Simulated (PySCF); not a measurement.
# C2H3BF4: core binding energies at several levels of theory, part 2 of 3

PySCF 2.14.0. Atoms count from 0.

### Step 6. X-ray photoelectron lines: PBE, X2C

What the job is given:

```
{"job": {"kind": "xps", "xc": "PBE"}, "charge": 0, "multiplicity": 1}
F      2.480988    -0.762908     0.264045
B      1.425773    -0.185631    -0.280591
C      0.080328    -0.248203     0.527065
C     -1.111320     0.315212    -0.187027
F     -2.228902     0.219646     0.540604
F     -0.937775     1.609568    -0.479664
F     -1.333867    -0.329402    -1.339307
H      1.573893     0.354314    -1.350235
H      0.219315     0.300487     1.474370
H     -0.127854    -1.293021     0.810037
```

Method: delta-SCF UKS PBE, pcX-2 on the ionised atom, pcseg-1 elsewhere, spin-free X2C.

Log:

```text
ground state, core basis on atom 0 (F), 144 functions
  cycle   1  E = -501.99285455  |g| = 9.15e-01
  cycle   2  E = -501.61748240  |g| = 1.80e+00
  cycle   3  E = -502.12770133  |g| = 1.99e-01
  cycle   4  E = -502.13519564  |g| = 6.23e-02
  cycle   5  E = -502.13572103  |g| = 2.05e-02
  cycle   6  E = -502.13579706  |g| = 5.95e-03
  cycle   7  E = -502.13580208  |g| = 1.05e-03
  cycle   8  E = -502.13580308  |g| = 2.18e-04
  E(ground) = -502.13606598 Eh
hole in F 1s of atom 0
  cycle   1  E = -475.78635889  |g| = 2.61e+00
  cycle   2  E = -475.56773143  |g| = 2.32e+00
  cycle   3  E = -476.63959922  |g| = 3.60e-01
  cycle   4  E = -476.65624258  |g| = 2.28e-01
  cycle   5  E = -476.68056273  |g| = 5.11e-02
  cycle   6  E = -476.68127617  |g| = 2.24e-02
  cycle   7  E = -476.68144637  |g| = 3.94e-03
  cycle   8  E = -476.68145175  |g| = 1.22e-03
  cycle   9  E = -476.68145363  |g| = 4.76e-04
  E(ion) = -476.68172497 Eh   <S^2> = 0.7539   hole on atom = 1.000   binding energy = 692.648 eV
ground state, core basis on atom 1 (B), 144 functions
  cycle   1  E = -502.08329193  |g| = 9.91e-02
  cycle   2  E = -502.07992639  |g| = 1.65e-01
  cycle   3  E = -502.08429540  |g| = 1.97e-02
  cycle   4  E = -502.08435413  |g| = 5.66e-03
  cycle   5  E = -502.08436255  |g| = 1.04e-03
  cycle   6  E = -502.08436242  |g| = 2.83e-04
  E(ground) = -502.08474860 Eh
hole in B 1s of atom 1
  cycle   1  E = -494.42580938  |g| = 1.17e+00
  cycle   2  E = -491.68207695  |g| = 2.32e+00
  cycle   3  E = -494.57824432  |g| = 7.81e-01
  cycle   4  E = -494.76759535  |g| = 3.21e-01
  cycle   5  E = -494.79387906  |g| = 2.31e-01
  cycle   6  E = -494.80873084  |g| = 9.13e-02
  cycle   7  E = -494.81190857  |g| = 2.77e-02
  cycle   8  E = -494.81222773  |g| = 4.28e-03
  cycle   9  E = -494.81223608  |g| = 1.71e-03
  cycle  10  E = -494.81223685  |g| = 8.95e-04
  cycle  11  E = -494.81223776  |g| = 2.36e-04
  E(ion) = -494.81272048 Eh   <S^2> = 0.7678   hole on atom = 1.000   binding energy = 197.882 eV
ground state, core basis on atom 2 (C), 144 functions
  cycle   1  E = -502.08607334  |g| = 7.42e-02
  cycle   2  E = -502.08582143  |g| = 4.39e-02
  cycle   3  E = -502.08572708  |g| = 5.09e-02
  cycle   4  E = -502.08617047  |g| = 4.03e-03
  cycle   5  E = -502.08617502  |g| = 6.12e-04
  cycle   6  E = -502.08617474  |g| = 1.88e-04
  E(ground) = -502.08681373 Eh
hole in C 1s of atom 2
  cycle   1  E = -490.85529792  |g| = 1.53e+00
  cycle   2  E = -489.90037438  |g| = 2.06e+00
  cycle   3  E = -491.31582368  |g| = 4.87e-01
  cycle   4  E = -491.35379391  |g| = 3.79e-01
  cycle   5  E = -491.39867122  |g| = 6.57e-02
  cycle   6  E = -491.39984235  |g| = 3.58e-02
  cycle   7  E = -491.40024599  |g| = 5.72e-03
  cycle   8  E = -491.40025854  |g| = 1.41e-03
  cycle   9  E = -491.40025926  |g| = 2.70e-04
  E(ion) = -491.40095046 Eh   <S^2> = 0.7595   hole on atom = 1.000   binding energy = 290.777 eV
ground state, core basis on atom 3 (C), 144 functions
  cycle   1  E = -502.09790309  |g| = 8.27e-02
  cycle   2  E = -502.09740457  |g| = 6.82e-02
  cycle   3  E = -502.09797273  |g| = 3.90e-02
  cycle   4  E = -502.09821466  |g| = 7.60e-03
  cycle   5  E = -502.09822712  |g| = 9.58e-04
  cycle   6  E = -502.09822479  |g| = 3.08e-04
  E(ground) = -502.09832850 Eh
hole in C 1s of atom 3
  cycle   1  E = -490.65220812  |g| = 1.52e+00
  cycle   2  E = -482.53107783  |g| = 4.24e+00
  cycle   3  E = -490.79705822  |g| = 1.02e+00
  cycle   4  E = -491.04222109  |g| = 6.52e-01
  cycle   5  E = -491.16862549  |g| = 1.23e-01
  cycle   6  E = -491.17522272  |g| = 4.35e-02
  cycle   7  E = -491.17584866  |g| = 1.82e-02
  cycle   8  E = -491.17594763  |g| = 5.12e-03
  cycle   9  E = -491.17595537  |g| = 2.81e-03
  cycle  10  E = -491.17595828  |g| = 4.32e-04
  E(ion) = -491.17604763 Eh   <S^2> = 0.7618   hole on atom = 1.000   binding energy = 297.210 eV
ground state, core basis on atom 4 (F), 144 functions
  cycle   1  E = -502.13534418  |g| = 1.39e-01
  cycle   2  E = -502.13462914  |g| = 8.33e-02
  cycle   3  E = -502.13452543  |g| = 8.80e-02
  cycle   4  E = -502.13561681  |g| = 4.51e-03
  cycle   5  E = -502.13561941  |g| = 1.62e-03
  cycle   6  E = -502.13562003  |g| = 1.83e-04
  E(ground) = -502.13633368 Eh
hole in F 1s of atom 4
  cycle   1  E = -475.78409052  |g| = 2.61e+00
  cycle   2  E = -474.39894979  |g| = 2.79e+00
  cycle   3  E = -476.26735442  |g| = 9.72e-01
  cycle   4  E = -476.58414573  |g| = 5.41e-01
  cycle   5  E = -476.66292436  |g| = 1.96e-01
  cycle   6  E = -476.67624804  |g| = 5.78e-02
  cycle   7  E = -476.67741175  |g| = 2.28e-02
  cycle   8  E = -476.67757644  |g| = 4.97e-03
  cycle   9  E = -476.67758434  |g| = 1.49e-03
  cycle  10  E = -476.67758549  |g| = 2.26e-04
  E(ion) = -476.67798052 Eh   <S^2> = 0.7544   hole on atom = 1.000   binding energy = 692.757 eV
```

Wall time 16 s (1 thread of Arm Neoverse V1, shared host); peak memory 0.51 GiB.

Binding energies by hole, beside the orbital energy of the ground state; the difference holds orbital relaxation and, for a density functional, its self-interaction error:

```
     hole  stands for              environment  ΔSCF (eV)  −ε (eV)   ⟨S²⟩
F1s on F0          F0     fluorine bonded to B     692.65    661.4  0.754
B1s on B1          B1  boron bonded to C, F, H     197.88    179.0  0.768
C1s on C2          C2      sp3 CH2 bonded to B     290.78    269.7  0.760
C1s on C3          C3               CF3 carbon     297.21    275.6  0.762
F1s on F4  F4, F5, F6  fluorine of a CF3 group     692.76    661.4  0.754
```

Each hole run stands for the others of its class of like atoms.

### Step 7. X-ray photoelectron lines: HF, X2C

Settings changed since step 6:

```diff
@@ -1,2 +1,2 @@
-{"job": {"kind": "xps", "xc": "PBE"}, "charge": 0, "multiplicity": 1}
+{"job": {"kind": "xps", "xc": "HF"}, "charge": 0, "multiplicity": 1}
 F      2.480988    -0.762908     0.264045
```

Level: delta-SCF UKS HF, pcX-2 on the ionised atom, pcseg-1 elsewhere, spin-free X2C.

Log:

```text
ground state, core basis on atom 0 (F), 144 functions
  cycle   1  E = -500.09154622  |g| = 9.88e-01
  cycle   2  E = -500.24113802  |g| = 5.98e-01
  cycle   3  E = -500.29833132  |g| = 7.22e-02
  cycle   4  E = -500.29999418  |g| = 2.06e-02
  cycle   5  E = -500.30014207  |g| = 4.34e-03
  cycle   6  E = -500.30014912  |g| = 1.51e-03
  cycle   7  E = -500.30014976  |g| = 4.54e-04
  E(ground) = -500.30014976 Eh
hole in F 1s of atom 0
  cycle   1  E = -473.95664881  |g| = 2.56e+00
  cycle   2  E = -474.62647590  |g| = 1.13e+00
  cycle   3  E = -474.83061115  |g| = 7.81e-02
  cycle   4  E = -474.83208303  |g| = 1.66e-02
  cycle   5  E = -474.83225066  |g| = 7.34e-03
  cycle   6  E = -474.83228340  |g| = 2.68e-03
  cycle   7  E = -474.83228720  |g| = 5.95e-04
  cycle   8  E = -474.83228744  |g| = 1.84e-04
  E(ion) = -474.83228744 Eh   <S^2> = 0.7604   hole on atom = 1.000   binding energy = 693.016 eV
ground state, core basis on atom 1 (B), 144 functions
  cycle   1  E = -500.24348131  |g| = 5.98e-02
  cycle   2  E = -500.24382539  |g| = 3.65e-02
  cycle   3  E = -500.24402078  |g| = 2.29e-03
  cycle   4  E = -500.24402232  |g| = 4.62e-04
  E(ground) = -500.24402232 Eh
hole in B 1s of atom 1
  cycle   1  E = -492.55564919  |g| = 1.14e+00
  cycle   2  E = -492.85634035  |g| = 4.03e-01
  cycle   3  E = -492.91394807  |g| = 1.42e-01
  cycle   4  E = -492.92080300  |g| = 3.44e-02
  cycle   5  E = -492.92146457  |g| = 1.26e-02
  cycle   6  E = -492.92171354  |g| = 6.31e-03
  cycle   7  E = -492.92179297  |g| = 2.84e-03
  cycle   8  E = -492.92180940  |g| = 1.26e-03
  cycle   9  E = -492.92181268  |g| = 5.88e-04
  cycle  10  E = -492.92181327  |g| = 2.72e-04
  E(ion) = -492.92181327 Eh   <S^2> = 0.7720   hole on atom = 1.000   binding energy = 199.247 eV
ground state, core basis on atom 2 (C), 144 functions
  cycle   1  E = -500.24685798  |g| = 2.86e-02
  cycle   2  E = -500.24695788  |g| = 6.19e-03
  cycle   3  E = -500.24696432  |g| = 3.42e-03
  cycle   4  E = -500.24696637  |g| = 4.28e-04
  E(ground) = -500.24696637 Eh
hole in C 1s of atom 2
  cycle   1  E = -488.98559212  |g| = 1.50e+00
  cycle   2  E = -489.35420571  |g| = 7.20e-01
  cycle   3  E = -489.51937676  |g| = 1.07e-01
  cycle   4  E = -489.52360592  |g| = 3.02e-02
  cycle   5  E = -489.52409621  |g| = 1.49e-02
  cycle   6  E = -489.52444737  |g| = 7.53e-03
  cycle   7  E = -489.52457455  |g| = 2.42e-03
  cycle   8  E = -489.52458560  |g| = 7.66e-04
  cycle   9  E = -489.52458640  |g| = 2.88e-04
  E(ion) = -489.52458640 Eh   <S^2> = 0.7792   hole on atom = 1.000   binding energy = 291.771 eV
ground state, core basis on atom 3 (C), 144 functions
  cycle   1  E = -500.26174496  |g| = 4.39e-02
  cycle   2  E = -500.26198005  |g| = 1.22e-02
  cycle   3  E = -500.26200106  |g| = 4.93e-03
  cycle   4  E = -500.26200544  |g| = 7.47e-04
  cycle   5  E = -500.26200559  |g| = 2.54e-04
  E(ground) = -500.26200559 Eh
hole in C 1s of atom 3
  cycle   1  E = -488.74445534  |g| = 1.48e+00
  cycle   2  E = -489.01426895  |g| = 9.09e-01
  cycle   3  E = -489.24828547  |g| = 1.95e-01
  cycle   4  E = -489.26160811  |g| = 4.55e-02
  cycle   5  E = -489.26290540  |g| = 2.20e-02
  cycle   6  E = -489.26369685  |g| = 1.42e-02
  cycle   7  E = -489.26427816  |g| = 7.37e-03
  cycle   8  E = -489.26444639  |g| = 2.78e-03
  cycle   9  E = -489.26446048  |g| = 9.85e-04
  cycle  10  E = -489.26446162  |g| = 4.87e-04
  E(ion) = -489.26446162 Eh   <S^2> = 0.8088   hole on atom = 1.000   binding energy = 299.258 eV
ground state, core basis on atom 4 (F), 144 functions
  cycle   1  E = -500.30047020  |g| = 4.09e-02
  cycle   2  E = -500.30057907  |g| = 9.78e-03
  cycle   3  E = -500.30059105  |g| = 4.93e-03
  cycle   4  E = -500.30059446  |g| = 6.23e-04
  cycle   5  E = -500.30059463  |g| = 1.88e-04
  E(ground) = -500.30059463 Eh
hole in F 1s of atom 4
  cycle   1  E = -473.93703994  |g| = 2.56e+00
  cycle   2  E = -474.59398101  |g| = 1.16e+00
  cycle   3  E = -474.81265939  |g| = 9.27e-02
  cycle   4  E = -474.81478766  |g| = 2.74e-02
  cycle   5  E = -474.81507735  |g| = 1.22e-02
  cycle   6  E = -474.81517353  |g| = 3.75e-03
  cycle   7  E = -474.81518453  |g| = 1.16e-03
  cycle   8  E = -474.81518588  |g| = 4.49e-04
  E(ion) = -474.81518588 Eh   <S^2> = 0.7613   hole on atom = 1.000   binding energy = 693.493 eV
```

Run time: 17 s. Hardware: 1 thread of Arm Neoverse V1, shared host; peak memory 0.54 GiB.

Binding energies by hole, beside the orbital energy of the ground state; the difference holds orbital relaxation and, for a density functional, its self-interaction error:

```
     hole  stands for              environment  ΔSCF (eV)  −ε (eV)   ⟨S²⟩
F1s on F0          F0     fluorine bonded to B     693.02    716.9  0.760
B1s on B1          B1  boron bonded to C, F, H     199.25    209.2  0.772
C1s on C2          C2      sp3 CH2 bonded to B     291.77    306.4  0.779
C1s on C3          C3               CF3 carbon     299.26    313.4  0.809
F1s on F4  F4, F5, F6  fluorine of a CF3 group     693.49    717.4  0.761
```

Each hole run stands for the others of its class of like atoms.

### Step 8. Core holes by ΔSCF: SCAN, X2C

Settings changed since step 7:

```diff
@@ -1,2 +1,2 @@
-{"job": {"kind": "xps", "xc": "HF"}, "charge": 0, "multiplicity": 1}
+{"job": {"kind": "xps", "basis": "pcX-1"}, "charge": 0, "multiplicity": 1}
 F      2.480988    -0.762908     0.264045
```

Method: delta-SCF UKS SCAN, pcX-1 on the ionised atom, pcseg-1 elsewhere, spin-free X2C.

Log:

```text
ground state, core basis on atom 0 (F), 123 functions
  cycle   1  E = -502.30309896  |g| = 9.44e-01
  cycle   2  E = -502.03183449  |g| = 1.63e+00
  cycle   3  E = -502.44191473  |g| = 1.64e-01
  cycle   4  E = -502.44713175  |g| = 5.35e-02
  cycle   5  E = -502.44753693  |g| = 1.60e-02
  cycle   6  E = -502.44757308  |g| = 7.26e-03
  cycle   7  E = -502.44758222  |g| = 1.31e-03
  cycle   8  E = -502.44758253  |g| = 3.98e-04
  E(ground) = -502.44055894 Eh
hole in F 1s of atom 0
  cycle   1  E = -476.06942210  |g| = 2.57e+00
  cycle   2  E = -476.08494075  |g| = 2.04e+00
  cycle   3  E = -476.91167515  |g| = 2.75e-01
  cycle   4  E = -476.92597970  |g| = 1.27e-01
  cycle   5  E = -476.93317494  |g| = 3.65e-02
  cycle   6  E = -476.93354741  |g| = 1.50e-02
  cycle   7  E = -476.93362427  |g| = 2.53e-03
  cycle   8  E = -476.93362549  |g| = 1.59e-03
  cycle   9  E = -476.93362678  |g| = 4.10e-04
  E(ion) = -476.93385984 Eh   <S^2> = 0.7560   hole on atom = 1.000   binding energy = 694.073 eV
ground state, core basis on atom 1 (B), 123 functions
  cycle   1  E = -502.44850208  |g| = 3.11e-02
  cycle   2  E = -502.44832829  |g| = 4.17e-02
  cycle   3  E = -502.44859114  |g| = 8.36e-03
  cycle   4  E = -502.44860221  |g| = 1.67e-03
  cycle   5  E = -502.44860122  |g| = 4.32e-04
  E(ground) = -502.44015438 Eh
hole in B 1s of atom 1
  cycle   1  E = -494.76354853  |g| = 1.15e+00
  cycle   2  E = -492.34515415  |g| = 2.11e+00
  cycle   3  E = -494.90826329  |g| = 7.72e-01
  cycle   4  E = -495.09740598  |g| = 2.84e-01
  cycle   5  E = -495.12286056  |g| = 2.09e-01
  cycle   6  E = -495.13538677  |g| = 8.05e-02
  cycle   7  E = -495.13765997  |g| = 2.28e-02
  cycle   8  E = -495.13786965  |g| = 5.00e-03
  cycle   9  E = -495.13788227  |g| = 2.19e-03
  cycle  10  E = -495.13788451  |g| = 1.40e-03
  cycle  11  E = -495.13788309  |g| = 4.20e-04
  E(ion) = -495.13267097 Eh   <S^2> = 0.7704   hole on atom = 1.000   binding energy = 198.847 eV
ground state, core basis on atom 2 (C), 123 functions
  cycle   1  E = -502.44998021  |g| = 3.33e-02
  cycle   2  E = -502.44987736  |g| = 3.68e-02
  cycle   3  E = -502.45018853  |g| = 4.51e-03
  cycle   4  E = -502.45019148  |g| = 3.58e-03
  cycle   5  E = -502.45019458  |g| = 4.08e-04
  E(ground) = -502.44100439 Eh
hole in C 1s of atom 2
  cycle   1  E = -491.18094024  |g| = 1.51e+00
  cycle   2  E = -490.58272555  |g| = 1.78e+00
  cycle   3  E = -491.66054124  |g| = 4.42e-01
  cycle   4  E = -491.70137831  |g| = 2.91e-01
  cycle   5  E = -491.72746776  |g| = 5.20e-02
  cycle   6  E = -491.72812153  |g| = 3.04e-02
  cycle   7  E = -491.72841190  |g| = 5.34e-03
  cycle   8  E = -491.72842582  |g| = 2.26e-03
  cycle   9  E = -491.72843169  |g| = 7.14e-04
  cycle  10  E = -491.72843126  |g| = 2.63e-04
  E(ion) = -491.72034739 Eh   <S^2> = 0.7662   hole on atom = 1.000   binding energy = 291.724 eV
ground state, core basis on atom 3 (C), 123 functions
  cycle   1  E = -502.44861506  |g| = 4.47e-02
  cycle   2  E = -502.44834341  |g| = 5.58e-02
  cycle   3  E = -502.44901520  |g| = 6.04e-03
  cycle   4  E = -502.44901788  |g| = 4.56e-03
  cycle   5  E = -502.44902330  |g| = 4.83e-04
  E(ground) = -502.43759230 Eh
hole in C 1s of atom 3
  cycle   1  E = -490.95150114  |g| = 1.50e+00
  cycle   2  E = -485.51714537  |g| = 3.50e+00
  cycle   3  E = -491.20830202  |g| = 8.43e-01
  cycle   4  E = -491.38931555  |g| = 5.20e-01
  cycle   5  E = -491.46926275  |g| = 1.23e-01
  cycle   6  E = -491.47456528  |g| = 4.23e-02
  cycle   7  E = -491.47516590  |g| = 1.68e-02
  cycle   8  E = -491.47526166  |g| = 6.05e-03
  cycle   9  E = -491.47527724  |g| = 3.88e-03
  cycle  10  E = -491.47528423  |g| = 1.30e-03
  cycle  11  E = -491.47528548  |g| = 3.53e-04
  E(ion) = -491.46722261 Eh   <S^2> = 0.7718   hole on atom = 1.000   binding energy = 298.519 eV
ground state, core basis on atom 4 (F), 123 functions
  cycle   1  E = -502.44794945  |g| = 4.53e-02
  cycle   2  E = -502.44774719  |g| = 4.89e-02
  cycle   3  E = -502.44818126  |g| = 1.28e-02
  cycle   4  E = -502.44819926  |g| = 4.36e-03
  cycle   5  E = -502.44820328  |g| = 7.07e-04
  cycle   6  E = -502.44820402  |g| = 2.57e-04
  E(ground) = -502.44049877 Eh
hole in F 1s of atom 4
  cycle   1  E = -476.06616850  |g| = 2.57e+00
  cycle   2  E = -475.51248559  |g| = 2.33e+00
  cycle   3  E = -476.72319614  |g| = 7.17e-01
  cycle   4  E = -476.86932885  |g| = 4.28e-01
  cycle   5  E = -476.92500731  |g| = 1.00e-01
  cycle   6  E = -476.92829752  |g| = 3.51e-02
  cycle   7  E = -476.92878009  |g| = 1.16e-02
  cycle   8  E = -476.92882002  |g| = 3.78e-03
  cycle   9  E = -476.92882494  |g| = 1.15e-03
  cycle  10  E = -476.92882639  |g| = 2.20e-04
  E(ion) = -476.92839285 Eh   <S^2> = 0.7567   hole on atom = 1.000   binding energy = 694.220 eV
```

Run time: 22 s. Hardware: 1 thread of Arm Neoverse V1, shared host; peak memory 0.39 GiB.

The holes in one table. −ε is the ground-state orbital energy:

```
     hole  stands for              environment  ΔSCF (eV)  −ε (eV)   ⟨S²⟩
F1s on F0          F0     fluorine bonded to B     694.07    667.3  0.756
B1s on B1          B1  boron bonded to C, F, H     198.85    182.2  0.770
C1s on C2          C2      sp3 CH2 bonded to B     291.72    274.3  0.766
C1s on C3          C3               CF3 carbon     298.52    280.5  0.772
F1s on F4  F4, F5, F6  fluorine of a CF3 group     694.22    667.4  0.757
```

Each hole run stands for the others of its class of like atoms.

(Part 2 of 3 ends here.)
